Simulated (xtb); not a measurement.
# CH6AlISi (SMILES [SiH3][AlH][CH2]I) at GFN2-xTB

Aim: the adiabatic electron affinity of CH6AlISi at GFN2-xTB, from 2 runs. 

Program for the calculation: xtb 6.7.1.

5 further runs of the same task are left out: 2 that didn't finish, 3 set aside as unsound or not needed.

**1. The molecule**

CH6AlISi: 10 atoms, total charge 0, spin state singlet. As SMILES, `[SiH3][AlH][CH2]I`. The shape comes from a force field and isn't a relaxed structure. This is one conformer, not always the lowest. The run starts from this shape.

Bond lengths: Si1–Al2 2.292 Å, Al2–C3 1.963 Å, C3–I4 2.180 Å, Si1–H5 1.498 Å, Si1–H6 1.516 Å, Si1–H7 1.491 Å, Al2–H8 1.569 Å, C3–H9 1.156 Å, C3–H10 1.143 Å. Some angles: Si1–Al2–C3 119.2°, Al2–C3–I4 112.0°, Si1–Al2–H8 121.4°, C3–Al2–H8 119.3°, Al2–Si1–H5 111.8°, Al2–Si1–H6 111.6°, Al2–Si1–H7 111.2°, Al2–C3–H9 111.7°, Al2–C3–H10 110.7°, I4–C3–H9 109.2°.

**2. A structure relaxation at GFN2-xTB**

.CHRG reads:

```
0
```

.UHF reads:

```
0
```

start.xyz reads:

```xyz
10

Si    -1.644400     0.524600    -0.682600
Al    -0.077100    -0.906100     0.184500
C      1.641200    -0.186000     0.801300
I      2.739900     0.793100    -0.807000
H     -2.883700    -0.200100    -1.109600
H     -2.058600     1.575600     0.328000
H     -1.107400     1.261300    -1.862900
H     -0.335600    -2.451900     0.263300
H      1.504100     0.558600     1.675100
H      2.304600    -1.020300     1.212700
```

Command:

```console
$ xtb start.xyz --opt --json > out.txt
```

Log:

```text
* xtb version 6.7.1
[...]
          :  # basis functions                  40          :
[...]
          :  # electrons                        24          :
[...]
          :  Hamiltonian                  GFN2-xTB          :
[...]
          :  net charge                          0          :
          :  unpaired electrons                  0          :
[...]
   *** convergence criteria satisfied after 15 iterations ***
[...]
   *** GEOMETRY OPTIMIZATION CONVERGED AFTER 18 ITERATIONS ***
[...]
   *** convergence criteria satisfied after 3 iterations ***
[...]
         ::                     SUMMARY                     ::
         :::::::::::::::::::::::::::::::::::::::::::::::::::::
         :: total energy             -11.785469134389 Eh    ::
         :: gradient norm              0.000632485211 Eh/a0 ::
         :: HOMO-LUMO gap              2.827283614895 eV    ::
         ::.................................................::
         :: SCC energy               -11.870316787524 Eh    ::
         :: -> isotropic ES            0.032023242937 Eh    ::
         :: -> anisotropic ES          0.001204605828 Eh    ::
         :: -> anisotropic XC         -0.005183098333 Eh    ::
         :: -> dispersion             -0.007077563918 Eh    ::
         :: repulsion energy           0.084847653136 Eh    ::
         :: add. restraining           0.000000000000 Eh    ::
         :: total charge               0.000000000000 e     ::
         :::::::::::::::::::::::::::::::::::::::::::::::::::::
[...]
        12        2.0000           -0.3658390              -9.9550 (HOMO)
        13                         -0.2619382              -7.1277 (LUMO)
[...]
     #   Z          covCN         q      C6AA      α(0)
     1  14 Si       3.642     0.368   100.919    19.265
     2  13 Al       3.402     0.256    95.909    19.956
     3   6 C        3.625    -0.131    23.493     6.984
     4  53 I        1.746    -0.087   378.345    33.578
     5   1 H        0.914    -0.122     6.399     3.957
     6   1 H        0.913    -0.111     5.964     3.820
     7   1 H        0.914    -0.101     5.588     3.698
     8   1 H        0.878    -0.188     9.976     4.945
     9   1 H        0.929     0.050     2.322     2.383
    10   1 H        0.929     0.065     2.142     2.288
[...]
     #   Z sym  total        # sym  WBO       # sym  WBO       # sym  WBO
 ---------------------------------------------------------------------------
     1  14 Si   3.589 --     2 Al   0.923     7 H    0.857     5 H    0.850
                             6 H    0.847
     2  13 Al   3.440 --     1 Si   0.923     8 H    0.876     3 C    0.875
                             4 I    0.420
     3   6 C    3.705 --     9 H    0.947    10 H    0.939     4 I    0.876
                             2 Al   0.875
     4  53 I    1.327 --     3 C    0.876     2 Al   0.420
     5   1 H    0.982 --     1 Si   0.850
     6   1 H    0.988 --     1 Si   0.847
     7   1 H    0.989 --     1 Si   0.857
     8   1 H    0.965 --     2 Al   0.876
     9   1 H    0.998 --     3 C    0.947
    10   1 H    0.994 --     3 C    0.939
[...]
molecular dipole:
                 x           y           z       tot (Debye)
 q only:       -0.222       0.291       0.326
   full:       -0.764      -0.013       0.920       3.041
molecular quadrupole (traceless):
[...]
          | TOTAL ENERGY              -11.785469134389 Eh   |
          | GRADIENT NORM               0.000632485211 Eh/α |
          | HOMO-LUMO GAP               2.827283614895 eV   |
           -------------------------------------------------
[...]
```

Standard error:

```text
normal termination of xtb
```

Run time: 0.21 s. Hardware: 1 thread of AMD EPYC 7R43 (Zen 3), shared host.

Step by step:

| step | energy from the first frame kept (eV) |
| --- | --- |
| 0 | 0.0000 |
| 1 | -0.2250 |
| 2 | -0.3789 |
| 3 | -0.4558 |
| 4 | -0.4936 |
| 5 | -0.5200 |
| 6 | -0.5332 |
| 7 | -0.5559 |
| 8 | -0.5692 |
| 9 | -0.5861 |
| 10 | -0.5957 |
| 11 | -0.6025 |
| 12 | -0.6049 |
| 13 | -0.6070 |
| 14 | -0.6081 |
| 15 | -0.6087 |
| 16 | -0.6089 |
| 17 | -0.6090 |

After the run. Bond lengths: Si1–Al2 2.417 Å, Al2–C3 2.018 Å, Al2–I4 2.766 Å, C3–I4 2.231 Å, Si1–H5 1.478 Å, Si1–H6 1.482 Å, Si1–H7 1.478 Å, Al2–H8 1.562 Å, C3–H9 1.092 Å, C3–H10 1.094 Å. Some angles: Si1–Al2–C3 127.5°, Si1–Al2–I4 116.8°, C3–Al2–I4 52.8°, Al2–C3–I4 81.1°, Al2–I4–C3 46.1°, Si1–Al2–H8 125.7°, C3–Al2–H8 106.5°, I4–Al2–H8 99.5°, Al2–Si1–H5 111.7°, Al2–Si1–H6 112.2°.

**3. The doublet anion: a structure relaxation at GFN2-xTB**

detailed.inp reads:

```
$chrg -1
$spin 1
$end
```

coord reads:

```
$coord
     -3.350231195661      1.160424121349     -1.375779200237  si
      0.193167804459     -1.432659956589     -0.118483938288  al
      3.055197704454     -0.475855714894      2.214350837218  c
      4.948674935437      0.255245307653     -1.480046728890  i
     -5.600552969662     -0.382782923804     -1.972622740535  h
     -4.168888898741      2.894346106452      0.665056984218  h
     -2.985540509774      2.821387560232     -3.592104801256  h
      0.514266288103     -4.307946285347     -0.700655644954  h
      3.303855426836      1.284435508551      3.263736541211  h
      4.246896793165     -1.913343921731      3.101841814388  h
$end
```

Command:

```console
$ xtb coord -I detailed.inp -o lax | tee xtb.out
```

Log, cut to the lines that bear on the results:

```text
* xtb version 6.7.1
[...]
          :  # basis functions                  40          :
[...]
          :  # electrons                        25          :
[...]
          :  Hamiltonian                  GFN2-xTB          :
[...]
          :  net charge                         -1          :
          :  unpaired electrons                  1          :
[...]
   *** convergence criteria satisfied after 30 iterations ***
[...]
   *** GEOMETRY OPTIMIZATION CONVERGED AFTER 18 ITERATIONS ***
[...]
   *** convergence criteria satisfied after 3 iterations ***
[...]
         ::                     SUMMARY                     ::
         :::::::::::::::::::::::::::::::::::::::::::::::::::::
         :: total energy             -12.027741734616 Eh    ::
         :: gradient norm              0.002274529161 Eh/a0 ::
         :: HOMO-LUMO gap              3.394913505076 eV    ::
         ::.................................................::
         :: SCC energy               -12.111330592166 Eh    ::
         :: -> isotropic ES            0.126019574616 Eh    ::
         :: -> anisotropic ES         -0.001684354752 Eh    ::
         :: -> anisotropic XC         -0.007915948211 Eh    ::
         :: -> dispersion             -0.009290282586 Eh    ::
         :: repulsion energy           0.083588857550 Eh    ::
         :: add. restraining           0.000000000000 Eh    ::
         :: total charge              -1.000000000000 e     ::
         :::::::::::::::::::::::::::::::::::::::::::::::::::::
[...]
        13        1.0000           -0.1761722              -4.7939 (HOMO)
        14                         -0.0514114              -1.3990 (LUMO)
[...]
molecular dipole:
                 x           y           z       tot (Debye)
 q only:       -1.055       0.694       1.233
   full:       -2.131       0.481       2.661       8.752
molecular quadrupole (traceless):
[...]
          | TOTAL ENERGY              -12.027741734616 Eh   |
          | GRADIENT NORM               0.002274529161 Eh/α |
          | HOMO-LUMO GAP               3.394913505076 eV   |
           -------------------------------------------------
[...]
```

Standard error:

```text
normal termination of xtb
```

Wall time 0.2 s (1 thread of AMD EPYC 7R43 (Zen 3), shared host).

Steps, from the record of the run:

| step | energy from the first frame kept (eV) |
| --- | --- |
| 0 | 0.0000 |
| 1 | -0.8610 |
| 2 | -1.7037 |
| 3 | -1.9910 |
| 4 | -2.1169 |
| 5 | -2.1649 |
| 6 | -2.1940 |
| 7 | -2.2159 |
| 8 | -2.2226 |
| 9 | -2.2313 |
| 10 | -2.2382 |
| 11 | -2.2463 |
| 12 | -2.2522 |
| 13 | -2.2565 |
| 14 | -2.2583 |
| 15 | -2.2544 |
| 16 | -2.2589 |
| 17 | -2.2591 |

After the run. Bond lengths: Si1–Al2 2.459 Å, Al2–C3 1.959 Å, Al2–I4 2.603 Å, Si1–H5 1.492 Å, Si1–H6 1.490 Å, Si1–H7 1.488 Å, Al2–H8 1.610 Å, C3–H9 1.094 Å, C3–H10 1.098 Å. Some angles: Si1–Al2–C3 108.5°, Si1–Al2–I4 111.6°, C3–Al2–I4 110.6°, Si1–Al2–H8 107.6°, C3–Al2–H8 115.8°, I4–Al2–H8 102.7°, Al2–Si1–H5 114.0°, Al2–Si1–H6 117.5°, Al2–Si1–H7 122.4°, Al2–C3–H9 122.9°.

**4. Results**

At GFN2-xTB:

| quantity | value |
| --- | --- |
| run 1, GFN2-xTB: total energy at the end | -11.78547 Eh |
| run 1, GFN2-xTB: dipole moment | 3.04 D |
| run 1, GFN2-xTB: HOMO energy | -9.96 eV |
| run 1, GFN2-xTB: LUMO energy | -7.13 eV |
| run 1, GFN2-xTB: HOMO–LUMO gap | 2.83 eV |
| run 1, GFN2-xTB: dispersion energy | -18.58 kJ/mol |
| run 1, GFN2-xTB: mean polarisability (D4 model) | 100.9 bohr³ |
| doublet anion: total energy at the end | -12.02774 Eh |
| doublet anion: HOMO energy (partly filled) | -4.79 eV |
| doublet anion: LUMO energy | -1.40 eV |
| doublet anion: dispersion energy | -24.39 kJ/mol |
| doublet anion: mean polarisability (D4 model) | 112.0 bohr³ |
| adiabatic electron affinity (to the doublet anion, no zero-point term) | 6.593 eV |

**Reading.** No empirical shift is applied, and without it xTB methods put this difference several eV too high. The adiabatic electron affinity (to the doublet anion, no zero-point term) is 6.59 eV (152 kcal/mol). The second species lost a bond as it relaxed, so this leads to another structure. The optimisation (run 1, GFN2-xTB) took 18 steps and changed the energy by -0.609 eV. Mulliken charges (run 1, GFN2-xTB) run from -0.19 on H8 to +0.37 on Si1. The optimisation (doublet anion) took 18 steps and changed the energy by -2.259 eV. Bonds broke or formed on the way.
